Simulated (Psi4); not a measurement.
# GaF (SMILES [F][Ga]) at B3LYP/pcseg-1 (sweep point 2)

What is the vertical singlet–triplet gap of GaF at B3LYP/pcseg-1 (sweep point 2)? The job is set up through a Python script.

The results are computed with Psi4 1.11.

### 1 The structure to begin with

GaF has 2 atoms, charge 0, and is taken as a singlet. SMILES: `[F][Ga]`. The shape is that of a PBE0-D4/def2-TZVP optimisation.

Bond lengths: F1–Ga2 1.787 Å.

### 2 A single-point energy at B3LYP/pcseg-1 (sweep point 2)

calc.py

```python
import psi4

psi4.set_memory(1600000000)
psi4.set_num_threads(1)
psi4.core.set_output_file('output.dat', False)

molecule = psi4.geometry("""
0 1
F      0.00000000     0.00000000     0.01190527
Ga     0.00000000     0.00000000     3.38799548
units bohr
symmetry c1
""")

psi4.set_options(dict(basis='pcseg-1', puream=True, scf_type='pk', dft_radial_points=99, dft_spherical_points=590))

e, wfn = psi4.energy('b3lyp', molecule=molecule, return_wfn=True)
print(f'b3lyp energy: {e:.10f} Eh')
```

Started as:

```bash
$ python calc.py
```

output.dat:

```text
[...]
  Running in c1 symmetry.
[...]
  Nuclear repulsion =   82.639971874448236
[...]
  Multiplicity = 1
[...]
  Nalpha       = 20
  Nbeta        = 20
[...]
    Number of basis functions: 41
[...]
   @RKS iter   1: -2024.19520149934101   -3.78268e+00   2.01116e-02 DIIS/ADIIS
[...]
   @RKS iter   7: -2024.57602165888352   -7.08926e-08   9.35042e-07 DIIS
[...]
    Orbital Energies [Eh]
    ---------------------
    Doubly Occupied:
       1A   -372.452465     2A    -45.859321     3A    -40.637428
       4A    -40.637428     5A    -40.635040     6A    -24.612526
       7A     -5.494567     8A     -3.798639     9A     -3.798639
      10A     -3.792060    11A     -1.116829    12A     -0.853286
      13A     -0.853286    14A     -0.848684    15A     -0.848684
      16A     -0.843878    17A     -0.442921    18A     -0.371966
      19A     -0.371966    20A     -0.283035
[...]
  @RKS Final Energy: -2024.57602165888352
   => Energetics <=
    Nuclear Repulsion Energy =             82.6399718744482357
    One-Electron Energy =               -2988.7796220256122979
    Two-Electron Energy =                 950.4569135511625291
    DFT Exchange-Correlation Energy =     -68.8932850588819008
    Empirical Dispersion Energy =           0.0000000000000000
    VV10 Nonlocal Energy =                  0.0000000000000000
    Total Energy =                      -2024.5760216588835192
[...]
 Multipole Moments:
 ------------------------------------------------------------------------------------
     Multipole            Electronic (a.u.)      Nuclear  (a.u.)        Total (a.u.)
 ------------------------------------------------------------------------------------
 L = 1.  Multiply by 2.5417464519 to convert [e a0] to [Debye]
 Dipole X            :          0.0000000            0.0000000            0.0000000
 Dipole Y            :          0.0000000            0.0000000            0.0000000
 Dipole Z            :          2.0857335           -1.2049111            0.8808224
 Magnitude           :                                                    0.8808224
[...]
```

Standard output:

```text
b3lyp energy: -2024.5760216589 Eh
```

Wall time 4.5 s (1 thread of Intel Xeon at 2.70GHz, shared host); peak memory 0.34 GiB.

### 3 The triplet at the same level

calc.py

```python
import psi4

psi4.set_memory('1600 MB')
psi4.set_num_threads(1)
psi4.set_output_file('output.dat', False)

m = psi4.geometry("""
0 3
F      0.00000000     0.00000000     0.01190527
Ga     0.00000000     0.00000000     3.38799548
units bohr
symmetry c1
""")

psi4.set_options({
    'reference': 'uks',
    'puream': True,
    'scf_type': 'pk',
    'dft_radial_points': 99,
    'dft_spherical_points': 590,
    'maxiter': 100,
})

energy_value = psi4.energy("b3lyp/pcseg-1")
print(f'b3lyp/pcseg-1 energy: {energy_value:.10f} Eh')
```

Started as:

```bash
$ python calc.py
```

output.dat:

```text
[...]
  Running in c1 symmetry.
[...]
  Nuclear repulsion =   82.639971874448236
[...]
  Multiplicity = 3
[...]
  Nalpha       = 21
  Nbeta        = 19
[...]
    Number of basis functions: 41
[...]
   @UKS iter   1: -2023.94960014448316   -3.53708e+00   2.11176e-02 DIIS/ADIIS
[...]
   @UKS iter   9: -2024.42402769210071   -1.34073e-08   3.35013e-07 DIIS
[...]
   @S^2 Observed:                2.002178493E+00
[...]
    Orbital Energies [Eh]
    ---------------------
    Alpha Occupied:
       1A   -372.505416     2A    -45.910406     3A    -40.689525
       4A    -40.687715     5A    -40.687256     6A    -24.662910
       7A     -5.544950     8A     -3.851886     9A     -3.845822
      10A     -3.843340    11A     -1.164528    12A     -0.903669
      13A     -0.903109    14A     -0.900266    15A     -0.896330
      16A     -0.893964    17A     -0.493441    18A     -0.412812
      19A     -0.410556    20A     -0.347594    21A     -0.146318
    Alpha Virtual:
      22A     -0.092199    23A     -0.004494    24A      0.135471
      25A      0.220598    26A      0.224923    27A      0.238256
[...]
  @UKS Final Energy: -2024.42402769210071
   => Energetics <=
    Nuclear Repulsion Energy =             82.6399718744482357
    One-Electron Energy =               -2986.8713780237098945
    Two-Electron Energy =                 948.6566923420884905
    DFT Exchange-Correlation Energy =     -68.8493138849276392
    Empirical Dispersion Energy =           0.0000000000000000
    VV10 Nonlocal Energy =                  0.0000000000000000
    Total Energy =                      -2024.4240276921007080
[...]
 Multipole Moments:
 ------------------------------------------------------------------------------------
     Multipole            Electronic (a.u.)      Nuclear  (a.u.)        Total (a.u.)
 ------------------------------------------------------------------------------------
 L = 1.  Multiply by 2.5417464519 to convert [e a0] to [Debye]
 Dipole X            :          0.0000000            0.0000000            0.0000000
 Dipole Y            :          0.0000000            0.0000000            0.0000000
 Dipole Z            :          2.1246603           -1.2049111            0.9197492
 Magnitude           :                                                    0.9197492
[...]
```

The script printed:

```text
b3lyp/pcseg-1 energy: -2024.4240276921 Eh
```

Wall time 5.7 s (1 thread of Intel Xeon at 2.70GHz, shared host); peak memory 0.34 GiB.

### 4 What came out

At B3LYP/pcseg-1 (sweep point 2):

```
                                        quantity           value
                           singlet: total energy  -2024.57602 Eh
                          singlet: dipole moment          2.24 D
                            singlet: HOMO energy        -7.70 eV
                            singlet: LUMO energy        -1.66 eV
                          singlet: HOMO–LUMO gap         6.04 eV
                           triplet: total energy  -2024.42403 Eh
                          triplet: dipole moment          2.34 D
     triplet: HOMO energy (highest over α and β)        -3.98 eV
                                   triplet: ⟨S²⟩           2.002
vertical energy of the triplet above the singlet        4.136 eV
```

In words: At this shape the triplet lies 4.14 eV (399 kJ/mol) above the singlet.
